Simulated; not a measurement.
**40-atom supercell of perovskite BaTiO3**

What do PBEsol, HSE06 and r²SCAN give for the perfect crystal in this cell, and at what cost?

Method: density functional theory, PAW datasets, plane waves.

### 1 Starting point

40 atoms (8 Ba, 8 Ti, 24 O); a = 7.940 Å, b = 7.940 Å, c = 7.940 Å, α = 90.00°, β = 90.00°, γ = 90.00°.

The runs, in order: (2) PBEsol cell relaxation at the single k point (¼, ¼, ¼), on 1 × NVIDIA H100 80GB HBM3 with 2 threads of AMD EPYC 7R13; (3) HSE06 single point at the Γ point alone, on 1 × NVIDIA H100 80GB HBM3 with 2 threads of AMD EPYC 7R13; (4) r²SCAN single point at the Γ point alone, on 2 threads of AMD EPYC 7R13.

### 2 PBEsol relaxation of the cell and the positions

Input file in.yaml:

```yaml
crystal:
  lattice:
    - [7.940420, 0.000000, 0.000000]
    - [0.000000, 7.940420, 0.000000]
    - [0.000000, 0.000000, 7.940420]
  atoms:
    - { symbol: Ba, position: [0.000000, 0.000000, 0.000000] }
    - { symbol: Ba, position: [0.000000, 0.000000, 0.500000] }
    - { symbol: Ba, position: [0.000000, 0.500000, 0.000000] }
    - { symbol: Ba, position: [0.000000, 0.500000, 0.500000] }
    - { symbol: Ba, position: [0.500000, 0.000000, 0.000000] }
    - { symbol: Ba, position: [0.500000, 0.000000, 0.500000] }
    - { symbol: Ba, position: [0.500000, 0.500000, 0.000000] }
    - { symbol: Ba, position: [0.500000, 0.500000, 0.500000] }
    - { symbol: Ti, position: [0.250000, 0.250000, 0.250000] }
    - { symbol: Ti, position: [0.250000, 0.250000, 0.750000] }
    - { symbol: Ti, position: [0.250000, 0.750000, 0.250000] }
    - { symbol: Ti, position: [0.250000, 0.750000, 0.750000] }
    - { symbol: Ti, position: [0.750000, 0.250000, 0.250000] }
    - { symbol: Ti, position: [0.750000, 0.250000, 0.750000] }
    - { symbol: Ti, position: [0.750000, 0.750000, 0.250000] }
    - { symbol: Ti, position: [0.750000, 0.750000, 0.750000] }
    - { symbol: O, position: [0.250000, 0.250000, 0.000000] }
    - { symbol: O, position: [0.250000, 0.250000, 0.500000] }
    - { symbol: O, position: [0.250000, 0.750000, 0.000000] }
    - { symbol: O, position: [0.250000, 0.750000, 0.500000] }
    - { symbol: O, position: [0.750000, 0.250000, 0.000000] }
    - { symbol: O, position: [0.750000, 0.250000, 0.500000] }
    - { symbol: O, position: [0.750000, 0.750000, 0.000000] }
    - { symbol: O, position: [0.750000, 0.750000, 0.500000] }
    - { symbol: O, position: [0.000000, 0.250000, 0.250000] }
    - { symbol: O, position: [0.000000, 0.250000, 0.750000] }
    - { symbol: O, position: [0.000000, 0.750000, 0.250000] }
    - { symbol: O, position: [0.000000, 0.750000, 0.750000] }
    - { symbol: O, position: [0.500000, 0.250000, 0.250000] }
    - { symbol: O, position: [0.500000, 0.250000, 0.750000] }
    - { symbol: O, position: [0.500000, 0.750000, 0.250000] }
    - { symbol: O, position: [0.500000, 0.750000, 0.750000] }
    - { symbol: O, position: [0.250000, 0.000000, 0.250000] }
    - { symbol: O, position: [0.250000, 0.000000, 0.750000] }
    - { symbol: O, position: [0.250000, 0.500000, 0.250000] }
    - { symbol: O, position: [0.250000, 0.500000, 0.750000] }
    - { symbol: O, position: [0.750000, 0.000000, 0.250000] }
    - { symbol: O, position: [0.750000, 0.000000, 0.750000] }
    - { symbol: O, position: [0.750000, 0.500000, 0.250000] }
    - { symbol: O, position: [0.750000, 0.500000, 0.750000] }
  symmetry: { detect: false }
kpoints:
  mp_grid: { grid: [1, 1, 1], shift: [0.25, 0.25, 0.25] }
hamiltonian:
  xc: pbesol
scf:
  occupations: { method: fermi_dirac, width: 0.01 }
relax:
  f_tol: 0.03
  max_steps: 80
  escape_saddle: false
  adjacent_minimum: "off"
  cell: { fix: [shape] }
output:
  forces: true
  eigenvalues: true
  populations: true
```

Run with:

```console
$ dft run in.yaml --threads 2 --pin off --max-ram 30400MiB --runs-dir r --events-out ev --progress --plain --backend cuda --devices 0, --max-vram 18GiB
```

The log of the run:

```text
Pseudopotentials: kind: paw
Functional definition: PBEsol
  exchange = pbesol_x
  correlation = pbesol_c
Crystal: 40 atoms, lattice volume = 500.646 Å³
Basis set: ecut = 420 eV, 9795 PW (Γ), exchange–correlation on 108×108×108 points (8 copies of the dense FFT grid, shifted against one another)
Bands: 200, of which v1, the nominal top of the filled ones, is band 160 counted from 1 (159 counted from 0)
Symmetry: 1 space group operations
k-points: 1
Non-local potential: Ba, projectors of the file, l = 0: 3, l = 1: 2, l = 2: 2, l = 3: 2
Non-local potential: Ti, projectors of the file, l = 0: 3, l = 1: 2, l = 2: 3, l = 3: 1
Non-local potential: O, projectors of the file, l = 0: 2, l = 1: 2, l = 2: 1
PAW form: soft (Blöchl's): semilocal exchange-correlation on the pseudo side does not see the compensation charge
PAW frozen core: Ba, regenerated for the run's functional, and the local potential with it (the file was generated under x = pbe(κ = 0.804, μ = 0.2195149727645171), c = pbe(β = 0.06672455060314922))
PAW frozen core: Ti, regenerated for the run's functional, and the local potential with it (the file was generated under x = pbe(κ = 0.804, μ = 0.2195149727645171), c = pbe(β = 0.06672455060314922))
PAW frozen core: O, regenerated for the run's functional, and the local potential with it (the file was generated under x = pbe(κ = 0.804, μ = 0.2195149727645171), c = pbe(β = 0.06672455060314922))
PAW one-centre angular grid: Ba, 194 points (default); XC on 64 Gauss nodes
PAW one-centre angular grid: Ti, 590 points (default); XC on 64 Gauss nodes
PAW one-centre angular grid: O, 110 points (default); XC on 64 Gauss nodes
Initial density: superposition of atomic densities (neutral atoms: chi_scale 0, normalization atom), corrected by the library's trained network
Initial wavefunctions: pseudopotential atomic-orbital guess
Functional: x = pbesol(κ = 0.804, μ = 0.12345679012345678), c = pbesol(β = 0.046)
SCF iter   1: F=—  HF=-80220.103552 eV  |F-HF|=—  |Δ(HF+E_count)|=         —  Δρ=1.76e-2  dr2=1.34e0  ethr=1.77e-3  ⟨swp⟩=6.0  Hψ=827  notcnv=0  defer=2
preconditioner: auto → Resta (q_TF=auto, 2.532 Å⁻¹)  ε∞=6.0  [insulator: Δε(μ)=2.358 eV  Ē_g=11.851 eV  σ=0.010 eV  W_gap=1.00  n_scr=146 (ndim 8)  ℏωp=26.6 eV  f_vac=0.000  D(μ)=0.00/eV (n_scr^D=0)  ε∞_Penn≈6.0]
SCF iter   2: F=—  HF=-80219.832047 eV  |F-HF|=—  |Δ(HF+E_count)|=   2.72e-1  Δρ=4.71e-3  dr2=1.27e-1  ethr=4.19e-4  ⟨swp⟩=2.0  Hψ=308  notcnv=0  defer=34
SCF iter   3: F=—  HF=-80219.816749 eV  |F-HF|=—  |Δ(HF+E_count)|=   1.53e-2  Δρ=1.41e-3  dr2=1.12e-2  ethr=3.98e-5  ⟨swp⟩=2.0  Hψ=243  notcnv=0  defer=34
SCF iter   4: F=—  HF=-80219.816636 eV  |F-HF|=—  |Δ(HF+E_count)|=   1.14e-4  Δρ=1.24e-4  dr2=5.59e-5  ethr=3.50e-6  ⟨swp⟩=2.0  Hψ=332  notcnv=0  defer=34
SCF iter   5: F=—  HF=-80219.813772 eV  |F-HF|=—  |Δ(HF+E_count)|=   2.86e-3  Δρ=2.91e-5  dr2=3.61e-6  ethr=1.75e-8  ⟨swp⟩=2.0  Hψ=320  notcnv=0  defer=34
SCF iter   6: F=—  HF=-80219.813774 eV  |F-HF|=—  |Δ(HF+E_count)|=   1.52e-6  Δρ=7.71e-6  dr2=2.50e-7  ethr=1.13e-9  ⟨swp⟩=2.0  Hψ=324  notcnv=0  defer=34
SCF iter   7: F=-80219.813774 eV  HF=-80219.813774 eV  |F-HF|=4.15e-9  |Δ(HF+E_count)|=   8.38e-8  Δρ=2.24e-6  dr2=2.11e-8  ethr=3.13e-11  ⟨swp⟩=13.0  Hψ=1191  notcnv=0
SCF 1 converged in 7 iterations: F = -80219.813774 eV  dr2 = 2.11e-8
relax step   1: F+E_penalty+E_count = -80219.81377377 eV  Δ(F+E_penalty+E_count) = +0.000e0 eV  max|allowed force component| = 9.366e-6 eV/Å  Δτ_max = 0.0000 Å  P = -0.088 GPa  Ω = 500.646 Å³  fix = [alpha, beta, gamma, b/a, c/a]  reactions: b/a -0.000, c/a -0.000 GPa; alpha +0.901, beta +0.901, gamma +0.901 GPa/rad  (7 SCF iters, dr2 threshold 1.00e-7 eV, accepted)
Crystal: 40 atoms, lattice volume = 500.384 Å³
Basis set: ecut = 420 eV, 9771 PW (Γ), exchange–correlation on 108×108×108 points (8 copies of the dense FFT grid, shifted against one another)
Initial density: handed on by an earlier stage of this run
Initial wavefunctions: those handed on with the density
iter 1 solved again at ethr=7.00e-9 eV; its pass at ethr=3.10e-3 eV (dr2=2.24e-5 eV) is discarded
SCF iter   1: F=—  HF=-80219.816810 eV  |F-HF|=—  |Δ(HF+E_count)|=         —  Δρ=7.29e-5  dr2=2.11e-5  ethr=7.00e-9  ⟨swp⟩=2.0  Hψ=755  notcnv=0
preconditioner: auto → Resta (q_TF=auto, 2.532 Å⁻¹)  ε∞=6.0  [insulator: Δε(μ)=2.536 eV  Ē_g=11.931 eV  σ=0.010 eV  W_gap=1.00  n_scr=146 (ndim 8)  ℏωp=26.6 eV  f_vac=0.000  D(μ)=0.00/eV (n_scr^D=0)  ε∞_Penn≈6.0]
SCF iter   2: F=—  HF=-80219.814846 eV  |F-HF|=—  |Δ(HF+E_count)|=   1.96e-3  Δρ=1.72e-5  dr2=1.23e-6  ethr=6.60e-9  ⟨swp⟩=2.0  Hψ=356  notcnv=0
SCF iter   3: F=—  HF=-80219.814846 eV  |F-HF|=—  |Δ(HF+E_count)|=   2.49e-9  Δρ=6.49e-6  dr2=1.75e-7  ethr=3.86e-10  ⟨swp⟩=2.0  Hψ=299  notcnv=0
iter 4 did not close the SCF: its close was put off for the readings that it lacked (scf_convergence_deferred on its scf_iter line)
SCF iter   4: F=-80219.814846 eV  HF=-80219.814846 eV  |F-HF|=3.20e-10  |Δ(HF+E_count)|=   2.76e-8  Δρ=1.03e-6  dr2=2.60e-9  ethr=5.48e-11  ⟨swp⟩=2.0  Hψ=244  notcnv=0
iter 5 did not close the SCF: its close was put off for the readings that it lacked (scf_convergence_deferred on its scf_iter line)
SCF iter   5: F=-80219.814846 eV  HF=-80219.814846 eV  |F-HF|=1.46e-11  |Δ(HF+E_count)|=   1.03e-8  Δρ=2.04e-7  dr2=1.57e-10  ethr=1.00e-12  ⟨swp⟩=2.0  Hψ=352  notcnv=0
SCF iter   6: F=-80219.814846 eV  HF=-80219.814846 eV  |F-HF|=0.00e0  |Δ(HF+E_count)|=  2.91e-11  Δρ=4.31e-8  dr2=6.34e-12  ethr=1.00e-12  ⟨swp⟩=2.0  Hψ=431  notcnv=0
SCF 2 converged in 6 iterations: F = -80219.814846 eV  dr2 = 6.34e-12
relax step   2: F+E_penalty+E_count = -80219.81484608 eV  Δ(F+E_penalty+E_count) = -1.072e-3 eV  max|allowed force component| = 4.766e-5 eV/Å  Δτ_max = 0.0000 Å  P = +0.010 GPa  Ω = 500.384 Å³  energy of the carried Pulay correction = +1.009e-3 eV  fix = [alpha, beta, gamma, b/a, c/a]  reactions: b/a -0.000, c/a +0.000 GPa; alpha +0.903, beta +0.903, gamma +0.903 GPa/rad  (6 SCF iters, dr2 thresho [...]
Initial wavefunctions: pseudopotential atomic-orbital guess (no wavefunctions were taken with the density)
iter 1 solved again at ethr=3.82e-8 eV; its pass at ethr=3.10e-3 eV (dr2=1.22e-4 eV) is discarded
SCF iter   1: F=—  HF=-80219.815070 eV  |F-HF|=—  |Δ(HF+E_count)|=         —  Δρ=1.39e-5  dr2=5.11e-7  ethr=3.82e-8  ⟨swp⟩=4.0  Hψ=1657  notcnv=0
preconditioner: auto → Resta (q_TF=auto, 2.532 Å⁻¹)  ε∞=6.0  [insulator: Δε(μ)=2.535 eV  Ē_g=11.930 eV  σ=0.010 eV  W_gap=1.00  n_scr=146 (ndim 8)  ℏωp=26.6 eV  f_vac=0.000  D(μ)=0.00/eV (n_scr^D=0)  ε∞_Penn≈6.0]
SCF iter   2: F=—  HF=-80219.814846 eV  |F-HF|=—  |Δ(HF+E_count)|=   2.24e-4  Δρ=6.69e-6  dr2=1.17e-7  ethr=1.60e-10  ⟨swp⟩=3.0  Hψ=460  notcnv=0
SCF iter   3: F=—  HF=-80219.814846 eV  |F-HF|=—  |Δ(HF+E_count)|=   1.09e-9  Δρ=4.40e-6  dr2=4.91e-8  ethr=3.65e-11  ⟨swp⟩=1.0  Hψ=200  notcnv=0
SCF iter   4: F=—  HF=-80219.814846 eV  |F-HF|=—  |Δ(HF+E_count)|=   3.25e-9  Δρ=2.72e-6  dr2=1.93e-8  ethr=1.53e-11  ⟨swp⟩=1.0  Hψ=200  notcnv=0
SCF iter   5: F=—  HF=-80219.814846 eV  |F-HF|=—  |Δ(HF+E_count)|=  1.16e-10  Δρ=2.05e-6  dr2=1.12e-8  ethr=6.03e-12  ⟨swp⟩=1.0  Hψ=200  notcnv=0
SCF iter   6: F=—  HF=-80219.814846 eV  |F-HF|=—  |Δ(HF+E_count)|=  2.91e-11  Δρ=1.74e-6  dr2=8.11e-9  ethr=3.51e-12  ⟨swp⟩=2.0  Hψ=204  notcnv=0
SCF iter   7: F=—  HF=-80219.814846 eV  |F-HF|=—  |Δ(HF+E_count)|=  5.82e-11  Δρ=9.92e-7  dr2=2.63e-9  ethr=2.53e-12  ⟨swp⟩=2.0  Hψ=204  notcnv=0
SCF iter   8: F=—  HF=-80219.814846 eV  |F-HF|=—  |Δ(HF+E_count)|=    0.00e0  Δρ=4.14e-7  dr2=4.42e-10  ethr=1.00e-12  ⟨swp⟩=1.0  Hψ=200  notcnv=0
SCF iter   9: F=-80219.814846 eV  HF=-80219.814846 eV  |F-HF|=7.28e-11  |Δ(HF+E_count)|=  2.91e-11  Δρ=1.76e-7  dr2=8.10e-11  ethr=1.00e-12  ⟨swp⟩=4.0  Hψ=531  notcnv=0
SCF 3 converged in 9 iterations: F = -80219.814846 eV  dr2 = 8.10e-11
relax step   3: F+E_penalty+E_count = -80219.81484635 eV  Δ(F+E_penalty+E_count) = -2.663e-7 eV  max|allowed force component| = 4.798e-5 eV/Å  Δτ_max = 0.0000 Å  P = +0.007 GPa  Ω = 500.384 Å³  fix = [alpha, beta, gamma, b/a, c/a]  reactions: b/a -0.000, c/a -0.000 GPa; alpha +0.902, beta +0.902, gamma +0.902 GPa/rad  stress off target by 6.95e-3 GPa on what of the cell is left free  SCF on the ba [...]
SCF converged after 9 iterations
Free energy (F): -80219.814846 eV
Harris-Foulkes:  -80219.814846 eV  (|F-HF|=7.28e-11)
Internal energy: -80219.814846 eV  (E = F + TS)
E sigma→0 (E₀):  -80219.814846 eV
Fermi energy:    11.591347 eV
--- Per-component energies (eV) ---
  E_band       = -1035.073792
  E_kinetic    = 7754.327982
  E_local      = -16481.706064  (includes V_loc(G=0)·N_el)
  E_nonlocal   = 1655.858735
  E_hartree    = 6432.176110
  E_xc         = -3894.295419
  E_vxc        = -4350.553423  (∫ρ·V_xc dr)
  E_paw        = -52934.938883  (= ΣΔE_a)
  E_vpaw       = -2477.412853  (= ΣTr[D̂ρ^β])
  E_aug_tail   = 0.059876  (compensation charges beyond the density's cutoff)
  E_ewald      = -22754.470634
  E_core_change = 3.173449  (= ΣΔE_core)
  E_smearing   = -0.000000  (= −TS)
  E_closure    = -0.000000  (closes the sum)
  Σ components = -80219.814846   (vs F -80219.814846, Δ=0.00e0)
--- Forces (eV/Å), atoms counted from 1 ---
  atom   1  Ba    -0.00001232     0.00001427     0.00002141
  atom   2  Ba     0.00004797     0.00001211    -0.00001991
  atom   3  Ba    -0.00004446    -0.00001399     0.00003676
  atom   4  Ba     0.00001555    -0.00001124    -0.00003560
  atom   5  Ba     0.00001309     0.00002727     0.00002176
  atom   6  Ba    -0.00004743     0.00002333    -0.00002055
  atom   7  Ba     0.00004493    -0.00002574     0.00003940
  atom   8  Ba    -0.00001557    -0.00002222    -0.00003799
  atom   9  Ti     0.00000505    -0.00001084     0.00002859
  atom  10  Ti     0.00000656    -0.00002396    -0.00002907
  atom  11  Ti    -0.00000402     0.00001120     0.00003190
  atom  12  Ti    -0.00000906     0.00002333    -0.00003263
  atom  13  Ti    -0.00000518     0.00002686    -0.00003481
  atom  14  Ti    -0.00000682     0.00000488     0.00003372
  atom  15  Ti     0.00000432    -0.00002754    -0.00003143
  atom  16  Ti     0.00000870    -0.00000573     0.00003085
  atom  17  O     -0.00000076     0.00000278    -0.00001298
  atom  18  O     -0.00000113     0.00000255     0.00001339
  atom  19  O      0.00000127    -0.00000271    -0.00001394
  atom  20  O      0.00000085    -0.00000287     0.00001262
  atom  21  O      0.00000117    -0.00000233    -0.00001227
  atom  22  O      0.00000081    -0.00000203     0.00001023
  atom  23  O     -0.00000097     0.00000216    -0.00001153
  atom  24  O     -0.00000124     0.00000246     0.00001163
  atom  25  O     -0.00000136    -0.00000086     0.00000077
  atom  26  O      0.00000082     0.00000149    -0.00000081
  atom  27  O     -0.00000169     0.00000110     0.00000033
  atom  28  O     -0.00000093    -0.00000146    -0.00000013
  atom  29  O      0.00000056    -0.00000124     0.00000082
  atom  30  O     -0.00000111     0.00000172    -0.00000078
  atom  31  O      0.00000246     0.00000081     0.00000005
  atom  32  O     -0.00000026    -0.00000144    -0.00000019
  atom  33  O      0.00000025    -0.00000772    -0.00000403
  atom  34  O     -0.00000002    -0.00000721     0.00000403
  atom  35  O      0.00000006     0.00000703    -0.00000403
  atom  36  O     -0.00000003     0.00000781     0.00000405
  atom  37  O     -0.00000021    -0.00000827     0.00000512
  atom  38  O      0.00000026    -0.00001013    -0.00000494
  atom  39  O     -0.00000035     0.00000872     0.00000497
  atom  40  O      0.00000007     0.00000744    -0.00000496
  max |Σ_I F_I| component: 2.11e-7 eV/Å
--- Stress (GPa, compression-positive) ---
        0.006948      -0.902459      -0.902459
       -0.902459       0.006948      -0.902459
       -0.902459      -0.902459       0.006948
  P = ⅓ Tr σ = 0.0069 GPa (0.069 kbar)
--- Band table (eV) ---
  k-point 0: bands = ["-45.6371", "-45.6364", "-45.6364", "-45.6364", "-45.6357", "-45.6357", "-45.6357", "-45.6349", "-22.0423", "-22.0416", "-22.0416", "-22.0416", "-22.0408", "-22.0408", "-22.0408", "-22.0340", "-22.0340", "-22.0340", "-22.0319", "-22.0319", "-22.0052", "-21.9991", "-21.9991", "-21.9991", "-21.9944", "-21.9944", "-21.9938", "-21.9938", "-21.9938", "-21.9926", "-21.9926", "-21.9926", "-13.9519", "-13.8606", "-13.8606", "-13.8606", "-13.7937", "-13.7937", "-13.7937", "-13.7358", "-6.3942", "-6.3942", "-6.3942", "-6.2995", "-6.0573", "-6.0573", "-6.0573", "-5.6495", "-5.6115", "-5.6115", "-5.5697", "-5.5697", "-5.5697", "-5.5357", "-5.5357", "-5.5357", "-5.4726", "-5.4726", "-5.4726", "-5.4151", "-5.4151", "-5.4128", "-5.4128", "-5.4128", "0.1948", "0.1948", "0.5270", "0.6603", "0.6603", "0.6603", "0.7093", "0.7093", "0.7093", "0.7863", "0.7863", "0.8057", "0.8057", "0.8057", "0.9353", "0.9353", "0.9353", "1.0720", "1.1060", "1.1060", "1.1060", "1.2006", "1.2006", "1.2006", "6.3234", "6.4035", "6.4035", "6.4035", "6.6284", "6.6284", "6.6284", "6.8480", "6.8480", "6.8480", "6.8483", "6.8483", "6.8862", "6.8862", "6.8862", "7.5246", "7.5246", "7.5246", "7.6185", "7.6496", "7.7724", "7.7724", "7.7724", "7.8567", "7.8567", "7.8567", "7.8986", "7.8986", "7.8986", "7.9627", "7.9627", "7.9627", "8.0313", "8.0313", "8.1267", "8.1267", "8.2411", "8.2411", "8.2411", "8.5887", "8.5887", "8.5887", "8.7050", "8.7050", "9.0733", "9.0733", "9.0733", "9.3538", "9.3538", "9.3538", "9.4412", "9.4539", "9.4539", "9.4539", "9.4980", "9.6459", "9.6459", "9.6459", "9.6533", "9.6533", "9.6533", "9.7205", "9.7205", "9.7205", "10.0860", "10.0860", "10.1424", "10.1424", "10.2854", "10.2854", "10.2854", "10.3233", "12.8588", "12.9361", "12.9361", "13.0064", "13.0064", "13.0064", "13.9860", "13.9860", "13.9860", "14.0002", "14.0002", "14.0002", "14.0402", "14.0402", "14.0402", "14.1010", "14.1010", "14.1010", "14.4161", "14.4161", "14.4161", "14.6049", "14.6049", "14.6064", "15.3752", "15.3752", "15.3752", "15.3866", "15.3866", "16.0175", "16.0175", "16.0175", "16.4187", "16.4187", "16.8914", "16.8914", "16.8914", "17.6772", "17.6772", "17.6772"]
--- Relaxed structure (2 steps of the walk, 2 accepted, 1 SCFs on fresh bases) ---
  F+E_penalty+E_count = -80219.81484635 eV   max|allowed force component| = 4.798e-5 eV/Å   (the final SCF, on the basis selected at the relaxed cell)
  cell:  # Å, volume = 500.3839 Å³
    - [7.939036109134266, 0.0, 0.0]
    - [0.0, 7.939036109134266, 0.0]
    - [0.0, 0.0, 7.939036109134266]
  atoms:
    - { symbol: Ba, position: [1.4880909550924674e-7, -1.2590110486095607e-7, -1.9512375583262543e-7] }
    - { symbol: Ba, position: [-5.85556526139171e-7, -1.0585996231065568e-7, 0.5000001669589622] }
[... 38 atoms left out; the next input holds them all, rounded ...]
--- Löwdin populations: 40 sites ---
  site symbol       q [e]
     0     Ba      8.2285
     1     Ba      8.2285
     2     Ba      8.2285
     3     Ba      8.2285
     4     Ba      8.2285
     5     Ba      8.2285
     6     Ba      8.2285
     7     Ba      8.2285
     8     Ti     10.8174
     9     Ti     10.8174
    10     Ti     10.8174
    11     Ti     10.8174
    12     Ti     10.8174
    13     Ti     10.8174
    14     Ti     10.8174
    15     Ti     10.8174
    16      O      6.8595
    17      O      6.8595
    18      O      6.8595
    19      O      6.8595
    20      O      6.8595
    21      O      6.8595
    22      O      6.8595
    23      O      6.8595
    24      O      6.8595
    25      O      6.8595
    26      O      6.8595
    27      O      6.8595
    28      O      6.8595
    29      O      6.8595
    30      O      6.8595
    31      O      6.8595
    32      O      6.8595
    33      O      6.8595
    34      O      6.8595
    35      O      6.8595
    36      O      6.8595
    37      O      6.8595
    38      O      6.8595
    39      O      6.8595
  spilling = 0.009394 (of n_electrons = 320.000000)
```

It took 7.8 s on 1 × NVIDIA H100 80GB HBM3 with 2 threads of AMD EPYC 7R13, shared host; peak host memory 1.2 GiB.

Recorded steps of the relaxation (solves on a freshly chosen basis count as rows, and their energies jump a little):

| accepted step | energy change (eV) | largest force component (eV/Å) | SCF cycles | pressure (GPa) |
| --- | --- | --- | --- | --- |
| 1 | 0.000 | 0.000 | 7 | -0.09 |
| 2 | -0.001 | 0.000 | 6 | 0.01 |
| 3 | -0.001 | 0.000 | 9 | 0.01 |

|  | before | after | change |
| --- | --- | --- | --- |
| a (Å) | 7.940 | 7.939 | -0.02 % |
| b (Å) | 7.940 | 7.939 | -0.02 % |
| c (Å) | 7.940 | 7.939 | -0.02 % |
| volume (Å³/atom) | 12.516 | 12.510 | -0.05 % |

Bond lengths by pair after relaxation (within a distance cut, which drops stretched bonds):

| pair | count | mean (Å) | spread (Å) | least | most |
| --- | --- | --- | --- | --- | --- |
| Ba–O | 96 | 2.807 | 0.000 | 2.807 | 2.807 |
| O–Ti | 48 | 1.985 | 0.000 | 1.985 | 1.985 |

At the single k point (¼, ¼, ¼) the filled levels end at 10.323 eV and the empty ones begin at 12.859 eV, a spacing of 2.54 eV.

(Continued in part 2 of 3.)
